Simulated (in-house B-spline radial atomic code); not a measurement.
**N²⁺: density, ELF and screening along the radius**

Aim: the shell structure of N²⁺ in the radial density, the electron localisation function and the screened nuclear charge, under several settings.

Method: several methods, spin-polarised, as named in each step; spherical all-electron atom at the radial basis limit. Code: in-house B-spline radial atomic code version 1.

### Step 1. Starting point

* element: nitrogen (Z = 7)
* charge: +2
* electrons: 5
* configuration: [He] 2s2 2p1
* nucleus: point (non-relativistic runs) or finite (X2C runs)

Outer shells as boxes (Hund's rule):

[He] 2s2 2p1
```
[He] core
2s [↑↓]
2p [↑ ][  ][  ]
```

Where spins are not typed, each open shell is filled with up spins first.

### Step 2. OLYP, X2C, [He] 2s2 2p1

Settings of the run:

```ini
Z = 7
electrons = 5.0
configuration = [He] 2s2 2p1
hamiltonian = x2c
method = optx,lyp
spin_polarised = True
nucleus = fermi
rms_radius = 2.5582
mass_number = 14
atomic_mass = 14.00307400425
speed_of_light = 137.035999084
```

Started as:

```
python run_scf.py task.json out
```

The settings of every run stand in task.json; they run in order.

The program writes no log. Results of the run, from its result record (rounded, main fields):

```text
status: converged
scf [iteration, energy, orbital gradient]:
  - [1, -52.3427296859, 0.158]
  - [2, -52.9466930477, 0.0369]
  - [3, -52.971677114, 0.0148]
  - [4, -52.9756354693, 0.00605]
  - [5, -52.9762896884, 0.00139]
  - [6, -52.9763324386, 8.87e-05]
  - [7, -52.9763325243, 7.7e-06]
  - [8, -52.976332525, 1.09e-06]
  - [9, -52.976332525, 1.91e-08]
energy [hartree]: {"total": -52.976332525, "kinetic": 52.9254307335, "nuclear": -118.462536224, "coulomb": 18.3711485672, "xc": -5.81037560172}
orbitals [hartree, bohr; first row names the columns]:
  - ["name", "occ", "eps", "<r>", "<r^2>", "<1/r>", "r_max"]
  - ["1s up", 1.0, -15.596804, 0.22898, 0.070913, 6.659, 0.14821]
  - ["1s down", 1.0, -15.575387, 0.22846, 0.070531, 6.6686, 0.14813]
  - ["2s up", 1.0, -1.8522566, 1.1603, 1.5929, 1.2468, 0.95279]
  - ["2s down", 1.0, -1.7548598, 1.1838, 1.6633, 1.2193, 0.96366]
  - ["2p up", 1.0, -1.4145231, 1.131, 1.5822, 1.1456, 0.86304]
sum_r [bohr^k]: {"-1": 16.93932, "1": 3.932529, "2": 4.979909}
radius_at_0.001 [bohr]: 2.691
radius_enclosing_fraction [bohr]: {"0.5": 0.7005, "0.9": 1.622, "0.99": 2.542}
slater [hartree]:
  F0(2s up,2s up): 0.78059
  F0(2s up,2s down): 0.77306
  F0(2s up,2p up): 0.79095
  G1(2s up,2p up): 0.48493
  F0(2s down,2s down): 0.76572
  F0(2s down,2p up): 0.78296
  F0(2p up,2p up): 0.80905
  F2(2p up,2p up): 0.37805
```

Run time: 0.15 s. Hardware: 1 thread, shared host.

radius_at_0.001 is where the density falls to 0.001 electrons per bohr³.

The record's radial tables, every 2nd point:

```csv
r (bohr),4πr²n (1/bohr),ELF,screened charge r·V (e),reduced gradient s,4πr²(n↑−n↓)
0.0183,0.6937,1.000,6.692,0.4318,0.0002755
0.0250,1.175,1.000,6.582,0.4375,0.0004915
0.0341,1.920,1.000,6.436,0.4511,0.0008856
0.0464,2.988,1.000,6.247,0.4737,0.001638
0.0633,4.389,1.000,6.002,0.5088,0.003254
0.0862,5.918,1.000,5.701,0.5619,0.007030
0.118,7.150,0.9999,5.343,0.6454,0.01655
0.160,7.397,0.9992,4.962,0.7745,0.03919
0.218,6.268,0.9899,4.565,0.9888,0.09216
0.298,4.120,0.7791,4.169,1.314,0.2010
0.406,2.306,0.1138,3.773,1.415,0.3831
0.553,1.882,0.09195,3.343,0.5600,0.6360
0.754,2.474,0.6586,2.878,0.3644,0.8372
1.03,2.638,0.9189,2.450,0.6779,0.8012
1.40,1.726,0.9175,2.166,1.205,0.5091
1.91,0.6170,0.7743,2.038,2.254,0.1852
2.60,0.1151,0.2685,2.005,4.879,0.03755
3.55,0.008507,0.01013,2.000,14.80,0.003448
```

### Step 3. LDA (PW92), X2C, [He] 2s2 2p1

Changes to the settings of step 2:

```diff
@@ -4,3 +4,3 @@
 hamiltonian = x2c
-method = optx,lyp
+method = lda,pw
 spin_polarised = True
```

Results of the run:

```text
status: converged
iterations: 8
energy [hartree]: {"total": -52.5043096835, "kinetic": 52.3366030744, "nuclear": -117.834680978, "coulomb": 18.3009960412, "xc": -5.3072278213}
orbitals [hartree, bohr; first row names the columns]:
  - ["name", "occ", "eps", "<r>"]
  - ["1s up", 1.0, -15.465404, 0.23104]
  - ["1s down", 1.0, -15.431087, 0.2305]
  - ["2s up", 1.0, -1.8313688, 1.1689]
  - ["2s down", 1.0, -1.7498022, 1.1867]
  - ["2p up", 1.0, -1.4190645, 1.1238]
sum_r [bohr^k]: {"-1": 16.84939, "1": 3.940867, "2": 4.993718}
```

Wall time 0.13 s (1 thread, shared host).

Fields along the radius, from the same record (one point in 4):

```
r (bohr)  4πr²n (1/bohr)     ELF  screened charge r·V (e)  reduced gradient s  4πr²(n↑−n↓)
  0.0183          0.6839   1.000                    6.694              0.4330   -0.0001111
  0.0341           1.893   1.000                    6.439              0.4523   -0.0001704
  0.0633           4.332   1.000                    6.006              0.5097    0.0009792
   0.118           7.076  0.9999                    5.349              0.6449      0.01377
   0.219           6.230  0.9890                    4.563              0.9849      0.09532
   0.407           2.348  0.1184                    3.771               1.389       0.4029
   0.756           2.463  0.6500                    2.877              0.3832       0.8342
    1.40           1.729  0.9196                    2.168               1.175       0.5027
    2.61          0.1106  0.2753                    2.004               5.132      0.03677
```

### Step 4. SCAN, X2C, [He] 2s2 2p1

Changes to the settings of step 3:

```diff
@@ -4,3 +4,3 @@
 hamiltonian = x2c
-method = lda,pw
+method = scan,scan
 spin_polarised = True
```

Results of the run:

```text
status: converged
iterations: 9
energy [hartree]: {"total": -52.9342613477, "kinetic": 52.8819080112, "nuclear": -118.406902492, "coulomb": 18.3556713342, "xc": -5.7649382013}
orbitals [hartree, bohr; first row names the columns]:
  - ["name", "occ", "eps", "<r>"]
  - ["1s up", 1.0, -15.763296, 0.22901]
  - ["1s down", 1.0, -15.724857, 0.22828]
  - ["2s up", 1.0, -1.8888789, 1.1619]
  - ["2s down", 1.0, -1.7697695, 1.1851]
  - ["2p up", 1.0, -1.4187185, 1.1295]
sum_r [bohr^k]: {"-1": 16.93135, "1": 3.933671, "2": 4.968419}
```

Run time: 0.22 s. Hardware: 1 thread, shared host.

Meta-GGA runs start from a PBE run whose iterations are not counted.

Fields along the radius, from the same record (one point in 4):

```csv
r (bohr),4πr²n (1/bohr),ELF,screened charge r·V (e),reduced gradient s,4πr²(n↑−n↓)
0.0183,0.6932,1.000,6.693,0.4314,0.00007
0.0341,1.919,1.000,6.437,0.4509,0.0003143
0.0633,4.387,1.000,6.002,0.5089,0.002021
0.118,7.146,0.9999,5.344,0.6456,0.01482
0.219,6.242,0.9895,4.560,0.9914,0.09265
0.406,2.306,0.1127,3.775,1.420,0.3884
0.755,2.463,0.6662,2.879,0.3678,0.8360
1.40,1.740,0.9183,2.165,1.178,0.5086
2.61,0.1067,0.2525,2.004,5.257,0.03540
```

### Step 5. LDA (VWN5), non-rel., [He] 2s1 2p1 3p1

Settings of the run:

```ini
Z = 7
electrons = 5.0
configuration = [He] 2s1 2p1 3p1
hamiltonian = nr
method = lda,vwn
spin_polarised = True
```

Results of the run:

```text
status: converged
iterations: 8
energy [hartree]: {"total": -51.1016986916, "kinetic": 50.9204793406, "nuclear": -113.221158939, "coulomb": 16.2595084919, "xc": -5.06052758538}
orbitals [hartree, bohr; first row names the columns]:
  - ["name", "occ", "eps", "<r>"]
  - ["1s up", 1.0, -16.00567, 0.23093]
  - ["1s down", 1.0, -15.917169, 0.23004]
  - ["2s up", 1.0, -2.1970118, 1.1176]
  - ["2p up", 1.0, -1.8006391, 1.0483]
  - ["3p up", 1.0, -0.54813715, 3.2117]
sum_r [bohr^k]: {"-1": 16.17445, "1": 5.838631, "2": 14.79467}
```

It took 0.06 s on 1 thread, shared host.

Fields along the radius, from the same record (one point in 4):

| r (bohr) | 4πr²n (1/bohr) | ELF | screened charge r·V (e) | reduced gradient s | 4πr²(n↑−n↓) |
| --- | --- | --- | --- | --- | --- |
| 0.0236 | 1.016 | 1.000 | 6.623 | 0.4288 | 0.03588 |
| 0.0478 | 2.977 | 1.000 | 6.260 | 0.4768 | 0.1039 |
| 0.0968 | 6.219 | 0.9999 | 5.639 | 0.5886 | 0.2071 |
| 0.196 | 6.720 | 0.9951 | 4.810 | 0.8860 | 0.2161 |
| 0.396 | 2.547 | 0.2062 | 3.998 | 1.414 | 0.5789 |
| 0.801 | 1.975 | 0.6809 | 3.157 | 0.5993 | 1.925 |
| 1.62 | 0.7162 | 0.2031 | 2.489 | 1.703 | 0.7162 |
| 3.28 | 0.3709 | 0.4030 | 2.092 | 1.122 | 0.3709 |
| 6.63 | 0.01105 | 0.02133 | 2.001 | 10.40 | 0.01105 |

### Step 6. Results

| run | total energy (hartree) | highest level (eV) | radius holding 50 / 90 / 99 % (bohr) | radius at n = 0.001 (bohr) | ELF minima on the full grid (bohr) |
| --- | --- | --- | --- | --- | --- |
| OLYP, X2C, [He] 2s2 2p1 | -52.9763 | -38.491 | 0.701 / 1.62 / 2.54 | 2.69 | 0.47 |
| LDA (PW92), X2C, [He] 2s2 2p1 | -52.5043 | -38.615 | 0.699 / 1.63 / 2.53 | 2.68 | 0.47 |
| SCAN, X2C, [He] 2s2 2p1 | -52.9343 | -38.605 | 0.701 / 1.62 / 2.51 | 2.67 | 0.47 |
| LDA (VWN5), non-rel., [He] 2s1 2p1 3p1 | -51.1017 | -14.916 | 0.725 / 3.17 / 5.29 | 4.15 | 0.47, 1.9 |

What this shows: In the first run ELF has 1 minimum on the grid, which marks the borders between shells. On the record's full grid the screened charge (r times the electrostatic potential) falls from 7.0 near the nucleus to 2.00 at 4.1 bohr; far out it tends to the net charge, 2. The radius that holds 99 % of the electrons runs from 2.51 bohr (SCAN, X2C, [He] 2s2 2p1) to 5.29 bohr (LDA (VWN5), non-rel., [He] 2s1 2p1 3p1). The grid is coarse (about 16 % a step), so the places of minima are rough. For X2C runs ELF uses the non-relativistic kinetic energy density, and the fields carry no picture-change correction.
